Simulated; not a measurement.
# InPd2: a trial structure relaxed, part 2 of 3

Aim: relax InPd2 from this start, CaC2 type (I4/mmm, No. 139), and see where it ends.

DFT PBE, scalar-relativistic, plane waves, PAW.

**4. Full relaxation**

The input, input.yaml:

```yaml
crystal:
  lattice:
    - [-1.6936586339, 1.6936586339, 4.4681487832]
    - [1.6936586339, -1.6936586339, 4.4681487832]
    - [1.6936586339, 1.6936586339, -4.4681487832]
  atoms:
    - { symbol: In, position: [0.0, 0.0, 0.0] }
    - { symbol: Pd, position: [0.6630004208, 0.6630004208, 0.0] }
    - { symbol: Pd, position: [0.3369995792, 0.3369995792, 0.0] }
basis:
  ecutwfc: 420
kpoints:
  mp_grid: { grid: [20, 20, 20] }
hamiltonian:
  xc: pbe
scf:
  occupations: { method: gaussian, width: 0.1 }
output:
  forces: true
  stress: true
  eigenvalues: true
relax:
  adjacent_minimum: "off"
  f_tol: 0.01
  max_steps: 80
  cell: { stress_tol: 0.05 }
```

The run is started by

```console
dft run input.yaml --threads 1 --pin off --max-ram 2560MiB --backend cpu --events-out ev --progress --plain --runs-dir out
```

Log:

```text
Warning: RAYON_NUM_THREADS=1 ignored (pool sized by the plan → 1); use --threads N
basis.fft_grid_basis auto: the FFT boxes are laid along the combinations [[1, 0, 1], [0, 1, 1], [0, 0, 1]] of the cell's own vectors, 3.387, 3.387 and 5.070 Å long. The dense box has 24×24×36 points. Along the cell's own vectors, as sized, it would have 36×36×36, 2.25 times as many. Of the 16 symmetry operations that the crystal satisfies within crystal.symmetry.tolerance (time reversal apart; of a slab, those that keep its plane) the dense box along the cell's own vectors carries 16, and the one as laid loses 12 of those. basis.fft_grid_basis: typed keeps the cell's own vectors: state it where this run's energies or levels are differenced outside the engine with another run's, or held beside a run that keeps those vectors.
Engine: dft, aarch64-unknown-linux-gnu
Pseudopotentials: kind: paw
Pseudopotential: In, paw, valence charge 13, recommended cutoff 420 eV (normal), In.paw
Pseudopotential: Pd, paw, valence charge 18, recommended cutoff 420 eV (normal), Pd.paw
Functional definition: PBE
  parameter kappa = 0.804
  parameter beta = 0.06672455060314922
  exchange = pbe_x(kappa = kappa, mu = beta*pi^2/3)
  correlation = pbe_c(beta = beta)
Crystal: 3 atoms, lattice volume = 51.267 Å³
Basis set: ecut = 420 eV, 991 PW (Γ), FFT grids on a1+a3, a2+a3, a3, exchange–correlation on 48×48×72 points (8 copies of the dense FFT grid, shifted against one another)
Bands: 30, of which v1, the nominal top of the filled ones, is band 25 counted from 1 (24 counted from 0)
Symmetry: 16 space group operations
Space group: I4/mmm (ITA 139), of the structure as read, at distance tolerance 3.7e-5 Å
k-points: 641 of 8000
Non-local potential: In, projectors of the file, l = 0: 2, l = 1: 2, l = 2: 2, l = 3: 2
Non-local potential: Pd, projectors of the file, l = 0: 2, l = 1: 2, l = 2: 2, l = 3: 1
PAW form: soft (Blöchl's): semilocal exchange-correlation on the pseudo side does not see the compensation charge
PAW one-centre angular grid: In, 590 points (default); XC on 64 Gauss nodes
PAW one-centre angular grid: Pd, 590 points (default); XC on 64 Gauss nodes
Initial density: superposition of atomic densities (neutral atoms: chi_scale 0, normalization atom), corrected by the library's trained network
Initial wavefunctions: pseudopotential atomic-orbital guess
Functional: x = pbe(κ = 0.804, μ = 0.2195149727645171), c = pbe(β = 0.06672455060314922)
SCF iter   1: F=—  HF=-19544.859028 eV  |F-HF|=—  |Δ(HF+E_count)|=         —  Δρ=2.63e-3  dr2=1.77e-3  ethr=1.77e-3  ⟨swp⟩=6.0  Hψ=78657  notcnv=0
preconditioner: auto → Kerker (q_TF=auto, 2.708 Å⁻¹)  [metal: Δε(μ)=0.005 eV  Ē_g=11.910 eV  σ=0.100 eV  W_gap=0.03  n_scr=14 (ndim 8)  ℏωp=29.8 eV  f_vac=0.000  D(μ)=1.20/eV (n_scr^D=10)]
SCF iter   2: F=—  HF=-19544.859630 eV  |F-HF|=—  |Δ(HF+E_count)|=   6.01e-4  Δρ=1.54e-3  dr2=7.34e-4  ethr=3.61e-6  ⟨swp⟩=2.2  Hψ=31468  notcnv=0
SCF iter   3: F=—  HF=-19544.859606 eV  |F-HF|=—  |Δ(HF+E_count)|=   2.39e-5  Δρ=2.16e-4  dr2=2.84e-5  ethr=1.50e-6  ⟨swp⟩=2.1  Hψ=24486  notcnv=0
SCF iter   4: F=—  HF=-19544.859600 eV  |F-HF|=—  |Δ(HF+E_count)|=   6.00e-6  Δρ=7.64e-5  dr2=3.12e-6  ethr=5.80e-8  ⟨swp⟩=2.1  Hψ=23843  notcnv=0
SCF iter   5: F=—  HF=-19544.859599 eV  |F-HF|=—  |Δ(HF+E_count)|=   5.66e-7  Δρ=1.74e-5  dr2=1.18e-7  ethr=6.37e-9  ⟨swp⟩=2.2  Hψ=27618  notcnv=0
SCF iter   6: F=-19544.859599 eV  HF=-19544.859599 eV  |F-HF|=1.39e-8  |Δ(HF+E_count)|=  3.27e-10  Δρ=6.01e-6  dr2=2.00e-8  ethr=2.04e-10  ⟨swp⟩=6.6  Hψ=71647  notcnv=0
SCF 1 converged in 6 iterations: F = -19544.859599 eV  dr2 = 2.00e-8
relax step   1: F+E_penalty+E_count = -19544.85959934 eV  Δ(F+E_penalty+E_count) = +0.000e0 eV  max|allowed force component| = 6.089e-4 eV/Å  Δτ_max = 0.0000 Å  P = -0.143 GPa  Ω = 51.267 Å³  (6 SCF iters, dr2 threshold 1.00e-7 eV, accepted)
Crystal: 3 atoms, lattice volume = 51.125 Å³
Basis set: ecut = 420 eV, 995 PW (Γ), FFT grids on a1+a3, a2+a3, a3, exchange–correlation on 48×48×72 points (8 copies of the dense FFT grid, shifted against one another)
Initial density: handed on by an earlier stage of this run
Initial wavefunctions: those handed on with the density
iter 1 solved again at ethr=6.98e-7 eV; its pass at ethr=3.10e-3 eV (dr2=3.42e-4 eV) is discarded
SCF iter   1: F=—  HF=-19544.860536 eV  |F-HF|=—  |Δ(HF+E_count)|=         —  Δρ=7.42e-4  dr2=3.02e-4  ethr=6.98e-7  ⟨swp⟩=2.0  Hψ=101395  notcnv=0
preconditioner: auto → Kerker (q_TF=auto, 2.709 Å⁻¹)  [metal: Δε(μ)=0.002 eV  Ē_g=11.932 eV  σ=0.100 eV  W_gap=0.01  n_scr=14 (ndim 8)  ℏωp=29.8 eV  f_vac=0.000  D(μ)=1.22/eV (n_scr^D=10)]
SCF iter   2: F=—  HF=-19544.860493 eV  |F-HF|=—  |Δ(HF+E_count)|=   4.35e-5  Δρ=4.07e-4  dr2=9.64e-5  ethr=6.15e-7  ⟨swp⟩=1.0  Hψ=19230  notcnv=0
SCF iter   3: F=—  HF=-19544.860472 eV  |F-HF|=—  |Δ(HF+E_count)|=   2.01e-5  Δρ=6.45e-5  dr2=3.53e-6  ethr=1.97e-7  ⟨swp⟩=2.4  Hψ=25125  notcnv=0
iter 4 did not close the SCF: its close was put off for the readings that it lacked (scf_convergence_deferred on its scf_iter line)
SCF iter   4: F=-19544.860472 eV  HF=-19544.860472 eV  |F-HF|=1.48e-7  |Δ(HF+E_count)|=   3.95e-7  Δρ=1.94e-5  dr2=2.59e-7  ethr=7.20e-9  ⟨swp⟩=1.8  Hψ=23605  notcnv=0
iter 5 did not close the SCF: its close was put off for the readings that it lacked (scf_convergence_deferred on its scf_iter line)
SCF iter   5: F=-19544.860472 eV  HF=-19544.860472 eV  |F-HF|=1.29e-8  |Δ(HF+E_count)|=   5.65e-8  Δρ=5.57e-6  dr2=2.21e-8  ethr=5.28e-10  ⟨swp⟩=2.3  Hψ=26690  notcnv=0
SCF iter   6: F=-19544.860472 eV  HF=-19544.860472 eV  |F-HF|=1.56e-10  |Δ(HF+E_count)|=   4.05e-9  Δρ=1.58e-6  dr2=9.26e-10  ethr=4.52e-11  ⟨swp⟩=1.7  Hψ=53405  notcnv=0
SCF 2 converged in 6 iterations: F = -19544.860472 eV  dr2 = 9.26e-10
relax step   2: F+E_penalty+E_count = -19544.86047195 eV  Δ(F+E_penalty+E_count) = -8.726e-4 eV  max|allowed force component| = 8.551e-3 eV/Å  Δτ_max = 0.0003 Å  P = +0.165 GPa  Ω = 51.125 Å³  energy of the carried Pulay correction = +6.960e-5 eV  (6 SCF iters, dr2 threshold 2.95e-7 eV, accepted)
Crystal: 3 atoms, lattice volume = 51.284 Å³
iter 1 solved again at ethr=1.13e-6 eV; its pass at ethr=3.10e-3 eV (dr2=5.53e-4 eV) is discarded
SCF iter   1: F=—  HF=-19544.861097 eV  |F-HF|=—  |Δ(HF+E_count)|=         —  Δρ=1.62e-3  dr2=5.54e-4  ethr=1.13e-6  ⟨swp⟩=2.0  Hψ=105564  notcnv=0
preconditioner: auto → Kerker (q_TF=auto, 2.708 Å⁻¹)  [metal: Δε(μ)=0.013 eV  Ē_g=11.908 eV  σ=0.100 eV  W_gap=0.07  n_scr=14 (ndim 8)  ℏωp=29.8 eV  f_vac=0.000  D(μ)=1.23/eV (n_scr^D=10)]
SCF iter   2: F=—  HF=-19544.861014 eV  |F-HF|=—  |Δ(HF+E_count)|=   8.22e-5  Δρ=9.24e-4  dr2=1.93e-4  ethr=1.13e-6  ⟨swp⟩=1.0  Hψ=19230  notcnv=0
SCF iter   3: F=—  HF=-19544.860984 eV  |F-HF|=—  |Δ(HF+E_count)|=   3.04e-5  Δρ=1.02e-4  dr2=2.05e-6  ethr=3.93e-7  ⟨swp⟩=2.4  Hψ=31362  notcnv=0
iter 4 did not close the SCF: its close was put off for the readings that it lacked (scf_convergence_deferred on its scf_iter line)
SCF iter   4: F=-19544.860985 eV  HF=-19544.860985 eV  |F-HF|=2.51e-8  |Δ(HF+E_count)|=   8.62e-7  Δρ=1.63e-5  dr2=1.10e-7  ethr=4.19e-9  ⟨swp⟩=2.5  Hψ=31897  notcnv=0
iter 5 did not close the SCF: its close was put off for the readings that it lacked (scf_convergence_deferred on its scf_iter line)
SCF iter   5: F=-19544.860985 eV  HF=-19544.860985 eV  |F-HF|=4.01e-9  |Δ(HF+E_count)|=   5.78e-9  Δρ=4.64e-6  dr2=1.23e-8  ethr=2.26e-10  ⟨swp⟩=2.4  Hψ=33764  notcnv=0
SCF iter   6: F=-19544.860985 eV  HF=-19544.860985 eV  |F-HF|=8.55e-10  |Δ(HF+E_count)|=  6.29e-10  Δρ=1.54e-6  dr2=1.48e-9  ethr=2.51e-11  ⟨swp⟩=1.8  Hψ=52487  notcnv=0
SCF 3 converged in 6 iterations: F = -19544.860985 eV  dr2 = 1.48e-9
relax step   3: F+E_penalty+E_count = -19544.86098491 eV  Δ(F+E_penalty+E_count) = -5.130e-4 eV  max|allowed force component| = 2.433e-5 eV/Å  Δτ_max = 0.0043 Å  P = -0.338 GPa  Ω = 51.284 Å³  energy of the carried Pulay correction = +7.694e-6 eV  (6 SCF iters, dr2 threshold 3.00e-7 eV, accepted)
Crystal: 3 atoms, lattice volume = 51.129 Å³
iter 1 solved again at ethr=3.20e-7 eV; its pass at ethr=3.10e-3 eV (dr2=1.57e-4 eV) is discarded
SCF iter   1: F=—  HF=-19544.861221 eV  |F-HF|=—  |Δ(HF+E_count)|=         —  Δρ=4.61e-4  dr2=1.43e-4  ethr=3.20e-7  ⟨swp⟩=2.2  Hψ=85999  notcnv=0
preconditioner: auto → Kerker (q_TF=auto, 2.709 Å⁻¹)  [metal: Δε(μ)=0.012 eV  Ē_g=11.930 eV  σ=0.100 eV  W_gap=0.07  n_scr=14 (ndim 8)  ℏωp=29.8 eV  f_vac=0.000  D(μ)=1.23/eV (n_scr^D=10)]
SCF iter   2: F=—  HF=-19544.861197 eV  |F-HF|=—  |Δ(HF+E_count)|=   2.38e-5  Δρ=2.39e-4  dr2=3.90e-5  ethr=2.92e-7  ⟨swp⟩=1.0  Hψ=19230  notcnv=0
SCF iter   3: F=—  HF=-19544.861188 eV  |F-HF|=—  |Δ(HF+E_count)|=   8.88e-6  Δρ=6.08e-5  dr2=4.09e-6  ethr=7.97e-8  ⟨swp⟩=1.1  Hψ=19288  notcnv=0
iter 4 did not close the SCF: its close was put off for the readings that it lacked (scf_convergence_deferred on its scf_iter line)
SCF iter   4: F=-19544.861187 eV  HF=-19544.861187 eV  |F-HF|=1.54e-7  |Δ(HF+E_count)|=   9.88e-7  Δρ=1.79e-5  dr2=2.31e-7  ethr=8.34e-9  ⟨swp⟩=2.2  Hψ=23750  notcnv=0
iter 5 did not close the SCF: its close was put off for the readings that it lacked (scf_convergence_deferred on its scf_iter line)
SCF iter   5: F=-19544.861187 eV  HF=-19544.861187 eV  |F-HF|=4.85e-9  |Δ(HF+E_count)|=   6.90e-8  Δρ=5.23e-6  dr2=1.10e-8  ethr=4.71e-10  ⟨swp⟩=2.6  Hψ=32312  notcnv=0
SCF iter   6: F=-19544.861187 eV  HF=-19544.861187 eV  |F-HF|=2.18e-11  |Δ(HF+E_count)|=   2.32e-9  Δρ=1.31e-6  dr2=6.98e-10  ethr=2.25e-11  ⟨swp⟩=1.7  Hψ=52715  notcnv=0
SCF 4 converged in 6 iterations: F = -19544.861187 eV  dr2 = 6.98e-10
relax step   4: F+E_penalty+E_count = -19544.86118731 eV  Δ(F+E_penalty+E_count) = -2.024e-4 eV  max|allowed force component| = 1.883e-2 eV/Å  Δτ_max = 0.0010 Å  P = +0.081 GPa  Ω = 51.129 Å³  energy of the carried Pulay correction = +7.744e-5 eV  (6 SCF iters, dr2 threshold 3.00e-7 eV, accepted)
Crystal: 3 atoms, lattice volume = 51.157 Å³
iter 1 solved again at ethr=6.34e-8 eV; its pass at ethr=3.10e-3 eV (dr2=3.11e-5 eV) is discarded
SCF iter   1: F=—  HF=-19544.861224 eV  |F-HF|=—  |Δ(HF+E_count)|=         —  Δρ=2.47e-4  dr2=2.55e-5  ethr=6.34e-8  ⟨swp⟩=2.0  Hψ=85893  notcnv=0
preconditioner: auto → Kerker (q_TF=auto, 2.709 Å⁻¹)  [metal: Δε(μ)=0.006 eV  Ē_g=11.925 eV  σ=0.100 eV  W_gap=0.03  n_scr=14 (ndim 8)  ℏωp=29.8 eV  f_vac=0.000  D(μ)=1.23/eV (n_scr^D=10)]
SCF iter   2: F=—  HF=-19544.861224 eV  |F-HF|=—  |Δ(HF+E_count)|=   1.38e-7  Δρ=1.39e-4  dr2=7.71e-6  ethr=5.21e-8  ⟨swp⟩=1.0  Hψ=19230  notcnv=0
SCF iter   3: F=—  HF=-19544.861215 eV  |F-HF|=—  |Δ(HF+E_count)|=   9.24e-6  Δρ=2.42e-5  dr2=4.74e-7  ethr=1.57e-8  ⟨swp⟩=2.0  Hψ=25811  notcnv=0
SCF iter   4: F=—  HF=-19544.861215 eV  |F-HF|=—  |Δ(HF+E_count)|=   8.98e-8  Δρ=7.80e-6  dr2=6.35e-8  ethr=9.67e-10  ⟨swp⟩=2.3  Hψ=25464  notcnv=0
iter 5 did not close the SCF: its close was put off for the readings that it lacked (scf_convergence_deferred on its scf_iter line)
SCF iter   5: F=-19544.861215 eV  HF=-19544.861215 eV  |F-HF|=3.11e-9  |Δ(HF+E_count)|=   1.60e-8  Δρ=2.34e-6  dr2=4.54e-9  ethr=1.30e-10  ⟨swp⟩=2.3  Hψ=29704  notcnv=0
SCF iter   6: F=-19544.861215 eV  HF=-19544.861215 eV  |F-HF|=6.55e-11  |Δ(HF+E_count)|=   1.29e-9  Δρ=5.44e-7  dr2=1.43e-10  ethr=9.26e-12  ⟨swp⟩=2.0  Hψ=60996  notcnv=0
SCF 5 converged in 6 iterations: F = -19544.861215 eV  dr2 = 1.43e-10
relax step   5: F+E_penalty+E_count = -19544.86121489 eV  Δ(F+E_penalty+E_count) = -2.758e-5 eV  max|allowed force component| = 4.938e-4 eV/Å  Δτ_max = 0.0017 Å  P = -0.002 GPa  Ω = 51.157 Å³  energy of the carried Pulay correction = +6.382e-5 eV  (6 SCF iters, dr2 threshold 2.22e-8 eV, accepted)
Initial wavefunctions: pseudopotential atomic-orbital guess (no wavefunctions were taken with the density)
iter 1 solved again at ethr=1.61e-8 eV; its pass at ethr=3.10e-3 eV (dr2=7.89e-6 eV) is discarded
SCF iter   1: F=—  HF=-19544.861093 eV  |F-HF|=—  |Δ(HF+E_count)|=         —  Δρ=1.55e-4  dr2=3.86e-7  ethr=1.61e-8  ⟨swp⟩=3.8  Hψ=130369  notcnv=0
preconditioner: auto → Kerker (q_TF=auto, 2.709 Å⁻¹)  [metal: Δε(μ)=0.006 eV  Ē_g=11.925 eV  σ=0.100 eV  W_gap=0.04  n_scr=14 (ndim 8)  ℏωp=29.8 eV  f_vac=0.000  D(μ)=1.23/eV (n_scr^D=10)]
SCF iter   2: F=—  HF=-19544.861122 eV  |F-HF|=—  |Δ(HF+E_count)|=   2.89e-5  Δρ=7.89e-5  dr2=9.66e-8  ethr=7.88e-10  ⟨swp⟩=1.1  Hψ=20244  notcnv=0
SCF iter   3: F=—  HF=-19544.861132 eV  |F-HF|=—  |Δ(HF+E_count)|=   1.02e-5  Δρ=2.50e-6  dr2=5.46e-10  ethr=1.97e-10  ⟨swp⟩=2.2  Hψ=27667  notcnv=0
SCF iter   4: F=—  HF=-19544.861132 eV  |F-HF|=—  |Δ(HF+E_count)|=   6.24e-9  Δρ=4.96e-7  dr2=5.32e-11  ethr=1.11e-12  ⟨swp⟩=2.1  Hψ=34414  notcnv=0
iter 5 did not close the SCF: its close was put off for the readings that it lacked (scf_convergence_deferred on its scf_iter line)
SCF iter   5: F=-19544.861132 eV  HF=-19544.861132 eV  |F-HF|=3.64e-12  |Δ(HF+E_count)|=  5.46e-11  Δρ=8.87e-8  dr2=5.39e-12  ethr=1.00e-12  ⟨swp⟩=1.0  Hψ=19230  notcnv=0
iter 6 did not close the SCF: its close was put off for the readings that it lacked (scf_convergence_deferred on its scf_iter line)
SCF iter   6: F=-19544.861132 eV  HF=-19544.861132 eV  |F-HF|=7.28e-12  |Δ(HF+E_count)|=  3.64e-12  Δρ=2.23e-8  dr2=4.01e-13  ethr=1.00e-12  ⟨swp⟩=1.0  Hψ=19230  notcnv=0
iter 7 did not close the SCF: its close was put off for the readings that it lacked (scf_convergence_deferred on its scf_iter line)
SCF iter   7: F=-19544.861132 eV  HF=-19544.861132 eV  |F-HF|=1.09e-11  |Δ(HF+E_count)|=  3.64e-12  Δρ=6.15e-9  dr2=3.16e-14  ethr=1.00e-12  ⟨swp⟩=1.0  Hψ=19230  notcnv=0
iter 8 did not close the SCF: its close was put off for the readings that it lacked (scf_convergence_deferred on its scf_iter line)
SCF iter   8: F=-19544.861132 eV  HF=-19544.861132 eV  |F-HF|=3.64e-12  |Δ(HF+E_count)|=  7.28e-12  Δρ=1.46e-9  dr2=1.05e-15  ethr=1.00e-12  ⟨swp⟩=1.0  Hψ=19230  notcnv=0
SCF iter   9: F=-19544.861132 eV  HF=-19544.861132 eV  |F-HF|=7.28e-12  |Δ(HF+E_count)|=  3.64e-12  Δρ=3.49e-10  dr2=5.87e-17  ethr=1.00e-12  ⟨swp⟩=2.2  Hψ=48405  notcnv=0
SCF 6 converged in 9 iterations: F = -19544.861132 eV  dr2 = 5.87e-17
relax step   6: F+E_penalty+E_count = -19544.86113224 eV  Δ(F+E_penalty+E_count) = +8.265e-5 eV  max|allowed force component| = 5.618e-4 eV/Å  Δτ_max = 0.0000 Å  P = -0.000 GPa  Ω = 51.157 Å³  stress off target by 6.93e-3 GPa  SCF on the basis re-selected at this cell (its energy is not comparable with the rows above)  (9 SCF iters)
basis re-selected at this cell: Δ(F+E_penalty+E_count) = +8.265e-5 eV, ΔP = +0.002 GPa vs the last step (what re-selecting the basis moved, of the pressure what is left beyond the Pulay correction that the steps carried, after the strain that the cell walked since its last selection, with what the two solves' SCF thresholds leave and, on support functions, any second-order correction that the steps lacked; it is no measure of the basis error at this ecutwfc). This SCF's stress stands 6.93e-3 GPa from its target on what of the cell is left free (relax.cell.stress_tol is 5.00e-2 GPa) and its largest allowed force component is 5.62e-4 eV/Å (relax.f_tol is 1.00e-2 eV/Å): within both
SCF converged after 9 iterations
Free energy (F): -19544.861132 eV
Harris-Foulkes:  -19544.861132 eV  (|F-HF|=7.28e-12)
Internal energy: -19544.854983 eV  (E = F + TS)
E sigma→0 (E₀):  -19544.858058 eV
Entropy (-TS):   -0.006149 eV (-2.050 meV/atom)
Fermi energy:    16.844537 eV
--- Per-component energies (eV) ---
  E_band       = -317.445029
  E_kinetic    = 1274.349358
  E_local      = -4844.026030  (includes V_loc(G=0)·N_el)
  E_nonlocal   = 803.203828
  E_hartree    = 1969.640727
  E_xc         = -553.079967
  E_vxc        = -523.274431  (∫ρ·V_xc dr)
  E_paw        = -11658.425627  (= ΣΔE_a)
  E_vpaw       = -966.979644  (= ΣTr[D̂ρ^β])
  E_aug_tail   = 0.000436  (compensation charges beyond the density's cutoff)
  E_ewald      = -6536.517709
  E_smearing   = -0.006149  (= −TS)
  E_closure    = -0.000000  (closes the sum)
  Σ components = -19544.861132   (vs F -19544.861132, Δ=0.00e0)
--- Forces (eV/Å), atoms counted from 1 ---
  atom   1  In    -0.00000000     0.00000000     0.00000000
  atom   2  Pd    -0.00000000     0.00000000     0.00056182
  atom   3  Pd    -0.00000000    -0.00000000    -0.00056182
  max |Σ_I F_I| component: 1.04e-17 eV/Å
--- Stress (GPa, compression-positive) ---
        0.003289      -0.000000       0.000000
       -0.000000       0.003289       0.000000
        0.000000       0.000000      -0.006935
  P = ⅓ Tr σ = -0.0001 GPa (-0.001 kbar)
--- Band table (eV; the first three rows and the last of 641) ---
  k-point 0: bands = ["-67.1748", "-67.1493", "-32.9839", "-32.9434", "-32.9434", "-32.8654", "-32.8654", "-32.8602", "2.2729", "2.4440", "2.5709", "2.5730", "2.5730", "7.7876", "12.4559", "12.9873", "14.1196", "14.3981", "14.4869", "14.4869", "14.4934", "14.4934", "14.5607", "15.6574", "17.9027", "19.2223", "24.3972", "24.3972", "26.3686", "26.3686"]
  k-point 1: bands = ["-67.1744", "-67.1495", "-32.9840", "-32.9442", "-32.9431", "-32.8672", "-32.8656", "-32.8595", "2.2839", "2.4493", "2.5652", "2.5679", "2.5697", "7.8604", "12.5025", "13.0169", "14.0154", "14.2266", "14.3036", "14.4642", "14.4843", "14.6992", "14.7386", "15.6732", "18.0287", "19.2684", "23.7875", "24.0566", "25.8263", "26.1189"]
  k-point 2: bands = ["-67.1735", "-67.1502", "-32.9843", "-32.9466", "-32.9420", "-32.8725", "-32.8661", "-32.8574", "2.3160", "2.4647", "2.5486", "2.5539", "2.5604", "8.0765", "12.6389", "13.1020", "13.7104", "14.0770", "14.2043", "14.4005", "14.4799", "14.8313", "14.9296", "15.7078", "18.3920", "19.4112", "22.7230", "23.3554", "24.9132", "25.4896"]
  k-point 640: bands = ["-67.1712", "-67.1529", "-32.9479", "-32.9479", "-32.9310", "-32.9136", "-32.8608", "-32.8608", "2.2680", "2.4176", "2.5666", "2.5666", "2.5730", "8.9303", "11.1487", "12.9324", "13.1706", "13.8413", "13.8413", "14.3569", "14.6834", "15.6240", "15.6240", "15.6898", "16.0953", "21.5256", "21.5256", "24.8166", "27.2671", "27.3784"]
--- Relaxed structure (5 steps of the walk, 5 accepted, 1 SCFs on fresh bases) ---
  F+E_penalty+E_count = -19544.86113224 eV   max|allowed force component| = 5.618e-4 eV/Å   (the final SCF, on the basis selected at the relaxed cell)
  cell:  # Å, volume = 51.1574 Å³
    - [-1.6785168617019592, 1.6785168617019592, 4.539388315043547]
    - [1.6785168617019592, -1.6785168617019592, 4.539388315043547]
    - [1.6785168617019592, 1.6785168617019592, -4.539388315043547]
  atoms:
    - { symbol: In, position: [4.6508168477825164e-20, 4.650816847782511e-20, -4.738090628767928e-35] }
    - { symbol: Pd, position: [0.6625719755339061, 0.6625719755339061, -3.6316050556232405e-35] }
    - { symbol: Pd, position: [0.3374280244660941, 0.3374280244660941, -6.869058496109775e-36] }
```

It took 4.9 min on 1 thread of Arm Neoverse V2, shared host; peak memory 0.91 GiB.

Relaxation path:

| step | energy from step 1 (eV/cell) | largest force component (eV/Å) | pressure (GPa) | volume (Å³) |
| --- | --- | --- | --- | --- |
| 1 | 0.0000 | 0.0006 | -0.14 | 51.27 |
| 2 | -0.0009 | 0.0086 | 0.16 | 51.12 |
| 3 | -0.0014 | 0.0000 | -0.34 | 51.28 |
| 4 | -0.0016 | 0.0188 | 0.08 | 51.13 |
| 5 | -0.0016 | 0.0005 | 0.00 | 51.16 |
| 6 | -0.0015 | 0.0006 | 0.00 | 51.16 |

Step 1 is the start. Step 6 repeats the geometry before it on a plane-wave basis chosen anew for that cell, so its energy need not be comparable with the rows above.

Lengths and angles in the start's conventional setting:

|  | before | after | change |
| --- | --- | --- | --- |
| a (Å) | 3.387 | 3.357 | -0.9 % |
| b (Å) | 3.387 | 3.357 | -0.9 % |
| c (Å) | 8.936 | 9.079 | +1.6 % |
| volume (Å³/atom) | 17.09 | 17.05 | -0.2 % |
| shortest distance (Å) | 2.803 | 2.795 | -0.3 % |
| space group (0.01 Å) | I4/mmm | I4/mmm | same |

Forces and stress were held to the start's 16 operations: a distortion of lower symmetry was not tested.

**5. The same system, input altered**

The input, input.yaml:

```yaml
crystal:
  lattice:
    - [-1.34281349, 1.34281349, 3.63151065]
    - [1.34281349, -1.34281349, 3.63151065]
    - [1.34281349, 1.34281349, -3.63151065]
  atoms:
    - { symbol: In, position: [0.0, 0.0, 0.0] }
    - { symbol: Pd, position: [0.6625719755, 0.6625719755, 0.0] }
    - { symbol: Pd, position: [0.3374280245, 0.3374280245, 0.0] }
basis:
  ecutwfc: 420
kpoints:
  mp_grid: { grid: [20, 20, 20] }
hamiltonian:
  xc: pbe
scf:
  occupations: { method: gaussian, width: 0.1 }
  max_iter: 60
output:
  forces: true
  eigenvalues: true
  stress: true
```

The run is started by

```console
dft run input.yaml --threads 1 --pin off --max-ram 2560MiB --backend cpu --events-out ev --progress --plain --runs-dir out
```

Log (excerpt; [...] marks lines left out):

```text
Warning: RAYON_NUM_THREADS=1 ignored (pool sized by the plan → 1); use --threads N
[...]
Pseudopotentials: kind: paw
Pseudopotential: In, paw, valence charge 13, recommended cutoff 420 eV (normal), In.paw
Pseudopotential: Pd, paw, valence charge 18, recommended cutoff 420 eV (normal), Pd.paw
Functional definition: PBE
[...]
Crystal: 3 atoms, lattice volume = 26.193 Å³
[...]
Fermi energy:    38.686686 eV
[...]
--- Forces (eV/Å), atoms counted from 1 ---
  atom   1  In    -0.00000000    -0.00000000     0.00000000
  atom   2  Pd     0.00000000    -0.00000000     2.40249606
  atom   3  Pd     0.00000000    -0.00000000    -2.40249606
[...]
--- Stress (GPa, compression-positive) ---
      486.447123       0.000000      -0.000000
        0.000000     486.447123       0.000000
        0.000000       0.000000     508.737630
  P = ⅓ Tr σ = 493.8773 GPa (4938.773 kbar)
--- Band table (eV; the first three rows and the last of 641) ---
[...]
```

Wall time 27 s (1 thread of Arm Neoverse V2, shared host); peak memory 0.61 GiB.

**6. Can this result be trusted?**

This run ends as converged. It gives a pressure of 494 GPa and a largest force of 2.4 eV/Å, far from the sound run.

The structure is squeezed far below its natural size. The shortest distance in the input is 2.24 Å, between atoms 1 (In) and 2 (Pd).

Fix: use the intended lattice or bond lengths.

| run | ending | energy change | pressure (GPa) | gap (eV) | force (eV/Å) | cycles | time |
| --- | --- | --- | --- | --- | --- | --- | --- |
| step 4 | converged | 0 | 0.0 | 0.00 | 0.00 | - | 4.9 min |
| altered | converged | +6.60 eV/atom | 493.9 | 0.00 | 2.40 | 6 | 27 s |

Changing the structure moves the energy by +6.60 eV/atom, and the pressure goes from 0.0 to 493.9 GPa and the largest force goes from 0.00 to 2.40 eV/Å.

[end of part 2 of 3]
